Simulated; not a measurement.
# InSn2Te3: a closer look at a trial structure, part 4 of 4

This session takes a relaxed cell of InSn2Te3 and sets out to see whether it has a gap, which orbitals make up the states near it and how charge is shared, tighten the relaxation, compute its phonons and see how the gap depends on the functional.

DFT PBE, scalar-relativistic, plane waves, PAW. The steps go on from the part before.

## (6) The same geometry with r2SCAN

input.yaml reads:

```yaml
crystal:
  lattice:
    - [3.7328014549, -6.3308480599, 0.0]
    - [3.7328014549, 6.3308480599, 0.0]
    - [0.0, 0.0, 5.4995762418]
  atoms:
    - { symbol: In, position: [0.0, 0.0, 0.4049021908] }
    - { symbol: Sn, position: [0.2518900436, 0.2518900436, 0.8569702312] }
    - { symbol: Sn, position: [0.7481099564, 0.7481099564, 0.8569702312] }
    - { symbol: Te, position: [0.1640861946, 0.8359138054, 0.0316566545] }
    - { symbol: Te, position: [0.8359138054, 0.1640861946, 0.0316566545] }
    - { symbol: Te, position: [0.5, 0.5, 0.2794894877] }
basis:
  ecutwfc: 500
kpoints:
  mp_grid: { grid: [6, 6, 8] }
  band_path:
    path:
      - [[0.0, 0.0, 0.0], [0.5, -0.5, 0.0], [0.66308675, -0.33691325, 0.0]]
      - [[0.33691325, 0.33691325, 0.0], [0.0, 0.0, 0.0], [0.0, 0.0, -0.5], [0.33691325, 0.33691325, -0.5]]
      - [[0.66308675, -0.33691325, -0.5], [0.5, -0.5, -0.5], [0.5, -0.5, 0.0]]
      - [[0.0, 0.0, 0.0], [0.5, 0.0, 0.0], [0.5, 0.0, -0.5], [0.0, 0.0, -0.5], [0.5, -0.5, -0.5]]
    npoints: 14
hamiltonian:
  xc: r2scan
scf:
  occupations: { method: gaussian, width: 0.1 }
  n_extra_bands: 15
output:
  forces: true
  stress: true
  eigenvalues: true
  populations: true
  dos: { projected: true, de: 0.02, nscf_kmesh: { grid: [8, 8, 10] } }
  bader: true
```

On the command line:

```bash
> dft run input.yaml --threads 4 --pin off --max-ram 8192MiB --backend cpu --events-out ev --progress --plain --runs-dir out
```

Standard output:

```text
Warning: RAYON_NUM_THREADS=4 ignored (pool sized by the plan → 4); use --threads N
scf.n_extra_bands = 15 over 45 filled bands (N_el = 89.0): the run solves 60 bands
Engine: dft, x86_64-unknown-linux-gnu
Pseudopotentials: kind: paw
Pseudopotential: In, paw, valence charge 13, recommended cutoff 500 eV (meta_gga), In.paw
Pseudopotential: Sn, paw, valence charge 14, recommended cutoff 500 eV (meta_gga), Sn.paw
Pseudopotential: Te, paw, valence charge 16, recommended cutoff 500 eV (meta_gga), Te.paw
Functional definition: r2SCAN
  parameter k0 = 0.174
  parameter k1 = 0.065
  parameter a1 = 4.9479
  exchange = r2scan_x(k0 = k0, k1 = k1, a1 = a1)
  correlation = r2scan_c
Crystal: 6 atoms, lattice volume = 259.930 Å³
Basis set: ecut = 500 eV, 6591 PW (Γ), exchange–correlation on 216×216×180 points (64 copies of the dense FFT grid, shifted against one another)
Bands: 60, of which v1, the nominal top of the filled ones, is band 45 counted from 1 (44 counted from 0)
Symmetry: 4 space group operations
Space group: Cmm2 (ITA 35), of the structure as read, at distance tolerance 6.4e-5 Å
k-points: 65 of 288 (time reversal used)
Non-local potential: In, projectors of the file, l = 0: 2, l = 1: 2, l = 2: 2, l = 3: 2
Non-local potential: Sn, projectors of the file, l = 0: 2, l = 1: 2, l = 2: 2, l = 3: 2
Non-local potential: Te, projectors of the file, l = 0: 2, l = 1: 2, l = 2: 2, l = 3: 2
PAW form: soft (Blöchl's): semilocal exchange-correlation on the pseudo side does not see the compensation charge
PAW frozen core: In, regenerated for the run's functional (the file was generated under x = pbe(κ = 0.804, μ = 0.2195149727645171), c = pbe(β = 0.06672455060314922))
PAW frozen core: Sn, regenerated for the run's functional (the file was generated under x = pbe(κ = 0.804, μ = 0.2195149727645171), c = pbe(β = 0.06672455060314922))
PAW frozen core: Te, regenerated for the run's functional (the file was generated under x = pbe(κ = 0.804, μ = 0.2195149727645171), c = pbe(β = 0.06672455060314922))
PAW one-centre angular grid: In, 590 points (default); XC on 289 of its mesh's 2783 points in the sphere
PAW one-centre angular grid: Sn, 590 points (default); XC on 249 of its mesh's 2787 points in the sphere
PAW one-centre angular grid: Te, 590 points (default); XC on 160 Gauss nodes
Initial density: superposition of atomic densities (neutral atoms: chi_scale 0, normalization atom), corrected by the library's trained network
Initial wavefunctions: pseudopotential atomic-orbital guess
Functional: x = r2scan, c = r2scan; τ floored in thin density (d = 2e-4 eV/Å³)
SCF iter   1: F=—  HF=-38674.088493 eV  |F-HF|=—  |Δ(HF+E_count)|=         —  Δρ=4.62e-3  dr2=4.19e-2  dr2_τ=6.74e-3  ethr=1.77e-3  ⟨swp⟩=8.2  Hψ=17917  notcnv=0  defer=86
preconditioner: auto → LDOS  [metal: Δε(μ)=0.005 eV  Ē_g=12.135 eV  σ=0.100 eV  W_gap=0.03  n_scr=52 (ndim 8)  ℏωp=14.4 eV  f_vac=0.200  D(μ)=2.66/eV (n_scr^D=8)  β→1.0]
SCF iter   2: F=—  HF=-38674.120408 eV  |F-HF|=—  |Δ(HF+E_count)|=   3.19e-2  Δρ=2.13e-3  dr2=1.62e-2  dr2_τ=1.91e-4  ethr=4.71e-5  ⟨swp⟩=2.0  Hψ=6859  notcnv=0  defer=551
SCF iter   3: F=—  HF=-38674.114090 eV  |F-HF|=—  |Δ(HF+E_count)|=   6.32e-3  Δρ=8.11e-4  dr2=2.03e-3  dr2_τ=4.06e-5  ethr=1.82e-5  ⟨swp⟩=2.0  Hψ=5271  notcnv=0  defer=551
SCF iter   4: F=—  HF=-38674.113916 eV  |F-HF|=—  |Δ(HF+E_count)|=   1.73e-4  Δρ=3.68e-4  dr2=4.63e-4  dr2_τ=1.04e-5  ethr=2.28e-6  ⟨swp⟩=2.0  Hψ=6246  notcnv=0  defer=551
SCF iter   5: F=—  HF=-38674.113796 eV  |F-HF|=—  |Δ(HF+E_count)|=   1.20e-4  Δρ=8.52e-5  dr2=4.75e-5  dr2_τ=8.07e-7  ethr=5.20e-7  ⟨swp⟩=2.0  Hψ=6245  notcnv=0  defer=551
SCF iter   6: F=—  HF=-38674.113830 eV  |F-HF|=—  |Δ(HF+E_count)|=   3.37e-5  Δρ=4.05e-5  dr2=5.47e-6  dr2_τ=1.15e-7  ethr=5.33e-8  ⟨swp⟩=2.0  Hψ=4620  notcnv=0  defer=551
SCF iter   7: F=—  HF=-38674.113830 eV  |F-HF|=—  |Δ(HF+E_count)|=   2.87e-7  Δρ=1.19e-5  dr2=6.01e-7  dr2_τ=2.32e-8  ethr=6.15e-9  ⟨swp⟩=2.0  Hψ=5596  notcnv=0  defer=551
SCF iter   8: F=-38674.113830 eV  HF=-38674.113830 eV  |F-HF|=2.11e-8  |Δ(HF+E_count)|=   1.18e-7  Δρ=3.32e-6  dr2=5.05e-8  dr2_τ=1.86e-9  ethr=1.12e-10  ⟨swp⟩=13.3  Hψ=20959  notcnv=0
SCF 1 converged in 8 iterations: F = -38674.113830 eV  dr2 = 5.05e-8
NSCF: frozen V_eff on 158 k-points
NSCF: frozen V_eff on 126 k-points
SCF converged after 8 iterations
Free energy (F): -38674.113830 eV
Harris-Foulkes:  -38674.113830 eV  (|F-HF|=2.11e-8)
Internal energy: -38674.100132 eV  (E = F + TS)
E sigma→0 (E₀):  -38674.106981 eV
Entropy (-TS):   -0.013698 eV (-2.283 meV/atom)
Fermi energy:    4.912440 eV
--- Per-component energies (eV) ---
  E_band       = -1409.475603
  E_kinetic    = 1149.233558
  E_local      = -9888.076705  (includes V_loc(G=0)·N_el)
  E_nonlocal   = -629.844215
  E_hartree    = 5386.036621
  E_xc         = -1293.548899
  E_vxc        = -647.517987  (∫ρ·V_xc dr)
  E_paw        = -26557.373119  (= ΣΔE_a)
  E_vpaw       = -2207.041739  (= ΣTr[D̂ρ^β])
  E_aug_tail   = -0.000108  (compensation charges beyond the density's cutoff)
  E_vtau       = 41.701246  (kinetic-family band-sum trace: ∫τ·v_τ [+ j·A + Jᵃ·Aᵃ] dr)
  E_ewald      = -6843.818018
  E_core_change = 3.290752  (= ΣΔE_core)
  E_smearing   = -0.013698  (= −TS)
  E_closure    = -0.000000  (closes the sum)
  Σ components = -38674.113830   (vs F -38674.113830, Δ=0.00e0)
--- Forces (eV/Å), atoms counted from 1 ---
  atom   1  In     0.00000000     0.00000000    -0.01643054
  atom   2  Sn    -0.13843186     0.00000000     0.09300015
  atom   3  Sn     0.13843186     0.00000000     0.09300015
  atom   4  Te     0.00000000     0.21922340     0.03718021
  atom   5  Te     0.00000000    -0.21922340     0.03718021
  atom   6  Te     0.00000000    -0.00000000    -0.24391799
  max |Σ_I F_I| component: 1.22e-5 eV/Å
--- Stress (GPa, compression-positive) ---
       -0.639556      -0.000000       0.000000
       -0.000000      -0.793710      -0.000000
        0.000000      -0.000000      -0.830510
  P = ⅓ Tr σ = -0.7546 GPa (-7.546 kbar)
--- Band table (eV; the first three rows and the last of 65) ---
  k-point 0: bands = ["-32.3789", "-32.3786", "-32.3724", "-32.3713", "-32.3613", "-32.3607", "-32.3572", "-32.3570", "-32.3565", "-32.3555", "-32.2445", "-32.2429", "-32.0906", "-32.0357", "-32.0041", "-17.2597", "-17.2526", "-17.2349", "-17.2316", "-17.2181", "-17.2065", "-17.2054", "-17.1994", "-17.1947", "-17.1775", "-10.1971", "-10.1796", "-10.1779", "-10.1352", "-10.1238", "-7.1550", "-5.8279", "-5.7621", "-2.1921", "-1.6958", "0.3037", "1.5364", "1.8713", "2.3388", "2.3766", "3.2353", "3.5270", "4.1032", "4.2034", "4.4365", "5.9067", "6.8777", "7.6428", "8.1158", "8.1867", "8.1881", "8.5231", "9.9199", "10.7454", "11.0144", "11.1763", "11.7093", "11.8295", "12.3892", "13.0399"]
  k-point 1: bands = ["-32.3789", "-32.3786", "-32.3724", "-32.3713", "-32.3613", "-32.3607", "-32.3572", "-32.3570", "-32.3565", "-32.3555", "-32.2445", "-32.2429", "-32.0906", "-32.0357", "-32.0040", "-17.2597", "-17.2526", "-17.2349", "-17.2318", "-17.2181", "-17.2063", "-17.2054", "-17.1994", "-17.1947", "-17.1774", "-10.1953", "-10.1807", "-10.1796", "-10.1351", "-10.1224", "-7.1315", "-5.8170", "-5.7506", "-2.1447", "-1.8256", "0.0298", "1.7657", "1.8834", "2.3588", "2.3802", "3.1048", "3.1123", "4.2322", "4.4289", "4.4468", "6.4249", "6.8873", "7.6494", "8.0899", "8.1419", "8.3248", "8.6166", "10.1443", "10.5208", "10.7813", "11.2011", "12.0416", "12.0701", "12.1246", "13.0523"]
  k-point 2: bands = ["-32.3789", "-32.3786", "-32.3724", "-32.3713", "-32.3613", "-32.3607", "-32.3572", "-32.3570", "-32.3564", "-32.3554", "-32.2445", "-32.2429", "-32.0906", "-32.0357", "-32.0040", "-17.2597", "-17.2525", "-17.2349", "-17.2324", "-17.2180", "-17.2059", "-17.2053", "-17.1994", "-17.1948", "-17.1772", "-10.1914", "-10.1838", "-10.1834", "-10.1349", "-10.1189", "-7.0717", "-5.7906", "-5.7230", "-2.1469", "-2.0199", "-0.2284", "1.3230", "1.9134", "2.3860", "2.3906", "2.8829", "3.3040", "4.3032", "4.3987", "4.8962", "7.2101", "7.3297", "7.4248", "7.8628", "8.1132", "8.9321", "8.9817", "10.1059", "10.5028", "10.5801", "11.1115", "11.6921", "12.5589", "12.6802", "12.9581"]
  k-point 64: bands = ["-32.3792", "-32.3783", "-32.3723", "-32.3714", "-32.3613", "-32.3608", "-32.3573", "-32.3569", "-32.3561", "-32.3557", "-32.2445", "-32.2429", "-32.0906", "-32.0357", "-32.0040", "-17.2597", "-17.2524", "-17.2349", "-17.2331", "-17.2180", "-17.2052", "-17.2052", "-17.1995", "-17.1948", "-17.1769", "-10.1906", "-10.1872", "-10.1863", "-10.1346", "-10.1132", "-6.8064", "-5.9713", "-5.7323", "-2.6003", "-1.8946", "-0.2941", "1.1420", "1.5748", "1.9854", "2.7756", "3.1806", "3.7396", "3.8557", "4.6527", "5.9096", "6.9295", "7.6857", "7.7373", "8.0792", "8.1426", "8.3913", "9.4702", "10.3318", "10.5879", "10.9668", "11.0082", "11.0819", "11.1837", "12.2955", "12.3492"]
--- Löwdin populations: 6 sites ---
  site symbol       q [e]
     0     In     12.9256
     1     Sn     13.7583
     2     Sn     13.7583
     3     Te     16.0652
     4     Te     16.0652
     5     Te     16.1882
  spilling = 0.002689 (of n_electrons = 89.000000)
--- Bader charges: 6 sites ---
  site symbol  charge [e]  shift [e]
     0     In      0.5517     0.0001
     1     Sn      0.5497     0.0000
     2     Sn      0.5497     0.0000
     3     Te     -0.5483     0.0001
     4     Te     -0.5483     0.0001
     5     Te     -0.5546     0.0000
  estimated error of the sums over rays = 2.4e-4 e
```

Wall time 5.7 min (4 threads of Intel Xeon at 2.50GHz (Skylake/Cascade Lake), shared host); peak memory 2.6 GiB.

Site by site:

| atom | Löwdin electrons | Bader charge (e) | Bader volume (Å³) |
| --- | --- | --- | --- |
| In1 | 12.93 | +0.55 | 28.2 |
| Sn2 | 13.76 | +0.55 | 31.2 |
| Sn3 | 13.76 | +0.55 | 31.2 |
| Te4 | 16.07 | -0.55 | 49.1 |
| Te5 | 16.07 | -0.55 | 49.1 |
| Te6 | 16.19 | -0.55 | 49.0 |

The Löwdin counts miss 0.24 of the 89 electrons, which the atomic orbitals do not span, so they are no charges.

From bands.tsv, the levels nearest the Fermi level at the path's corners, in eV from the Fermi level:

| point | band 41 | band 42 | band 43 | band 44 | band 45 | band 46 | band 47 | band 48 |
| --- | --- | --- | --- | --- | --- | --- | --- | --- |
| Γ | -1.68 | -1.39 | -0.81 | -0.71 | -0.48 | 0.99 | 1.97 | 2.73 |
| Y | -1.85 | -1.59 | -1.45 | -1.18 | -0.87 | 0.84 | 2.22 | 2.38 |
| C0 | -1.98 | -1.64 | -1.60 | -0.84 | -0.05 | 1.11 | 2.06 | 2.21 |
| Σ0 | -1.98 | -1.64 | -1.60 | -0.84 | -0.05 | 1.11 | 2.06 | 2.21 |
| Γ | -1.68 | -1.39 | -0.81 | -0.71 | -0.48 | 0.99 | 1.97 | 2.73 |
| Z | -2.14 | -0.58 | -0.57 | -0.50 | 0.85 | 2.19 | 2.51 | 2.65 |
| A0 | -1.53 | -1.50 | -0.82 | -0.53 | 0.41 | 1.40 | 2.24 | 2.74 |
| E0 | -1.53 | -1.50 | -0.82 | -0.53 | 0.41 | 1.40 | 2.24 | 2.74 |
| T | -1.73 | -1.17 | -1.06 | -0.26 | 1.00 | 2.02 | 2.77 | 2.83 |
| Y | -1.85 | -1.59 | -1.45 | -1.18 | -0.87 | 0.84 | 2.22 | 2.38 |
| Γ | -1.68 | -1.39 | -0.81 | -0.71 | -0.48 | 0.99 | 1.97 | 2.73 |
| S | -2.05 | -1.80 | -1.67 | -0.75 | 0.17 | 1.22 | 2.24 | 2.72 |
| R | -1.72 | -1.31 | -0.96 | -0.80 | 0.19 | 1.42 | 2.03 | 2.88 |
| Z | -2.14 | -0.58 | -0.57 | -0.50 | 0.85 | 2.19 | 2.51 | 2.65 |
| T | -1.73 | -1.17 | -1.06 | -0.26 | 1.00 | 2.02 | 2.77 | 2.83 |

Counts of states by energy window (eV from the Fermi level), total and by projection:

| from | to | total | In 5s | In 5p | Sn 5s | Sn 5p | Te 5p |
| --- | --- | --- | --- | --- | --- | --- | --- |
| -7 | -6 | 2.47 | 0.13 | 0.09 | 1.40 | 0.06 | 0.43 |
| -6 | -5 | 1.08 | 0.36 | 0.02 | 0.06 | 0.15 | 0.37 |
| -5 | -4 | 0.95 | 0.35 | 0.04 | 0.10 | 0.10 | 0.31 |
| -4 | -3 | 2.41 | 0.02 | 0.15 | 0.05 | 0.76 | 1.35 |
| -3 | -2 | 5.68 | 0.11 | 0.44 | 0.13 | 1.32 | 3.55 |
| -2 | -1 | 5.03 | 0.11 | 0.26 | 0.21 | 0.78 | 3.54 |
| -1 | 0 | 3.84 | 0.14 | 0.14 | 0.23 | 0.35 | 2.88 |
| 0 | 1 | 1.01 | 0.15 | 0.03 | 0.16 | 0.08 | 0.57 |
| 1 | 2 | 2.09 | 0.04 | 0.39 | 0.13 | 0.79 | 0.58 |
| 2 | 3 | 5.45 | 0.18 | 0.66 | 0.12 | 2.42 | 1.52 |
| 3 | 4 | 4.84 | 0.12 | 0.79 | 0.08 | 2.06 | 1.24 |
| 4 | 5 | 2.29 | 0.02 | 0.73 | 0.03 | 0.57 | 0.45 |
| 5 | 6 | 4.36 | 0.04 | 0.81 | 0.02 | 0.82 | 0.29 |

Below -7 eV lie 68 or so more states.

## (7) Comparison of the levels of theory

| level | gap (eV) | pressure (GPa) | CPU time | against the first |
| --- | --- | --- | --- | --- |
| PBE | 0.00 | 0.0 | 14 min | × 1 |
| r2SCAN | 0.00 | -0.8 | 22 min | × 1.6 |

All at the geometry relaxed with the first.

## (8) Results

This closing draws on all 4 parts.

| quantity | value |
| --- | --- |
| gap | none (metal) |
| states at the Fermi level | 2.29 per eV per cell |
| Bader charges | In +0.49, Sn +0.51, Te -0.52 to -0.50 e |
| optical modes at Γ | 30 to 156 cm⁻¹ |
| gap (r2SCAN) | none (metal) |
| states at the Fermi level (r2SCAN) | 2.22 per eV per cell |
| Bader charges (r2SCAN) | In +0.55, Sn +0.55, Te -0.55 e |

**Reading.** Bands cross the Fermi level: a metal at this level of theory. Of the projected weight within 0.25 eV of the Fermi level, the largest part is Te 5p (63 %) and Sn 5s (15 %). Bader charges reach 0.5 e, so charge transfer in this metal is moderate. All optical modes at Γ are real, so no distortion that keeps the cell lowers the energy to second order; that says nothing of other wave vectors. All levels find a metal. At this fixed cell r2SCAN gives -0.8 GPa, so it would relax to a smaller volume. Spin-orbit coupling is left out, which matters for the bands of Te. In a metal such response values depend on mesh and smearing, which were not converged here.
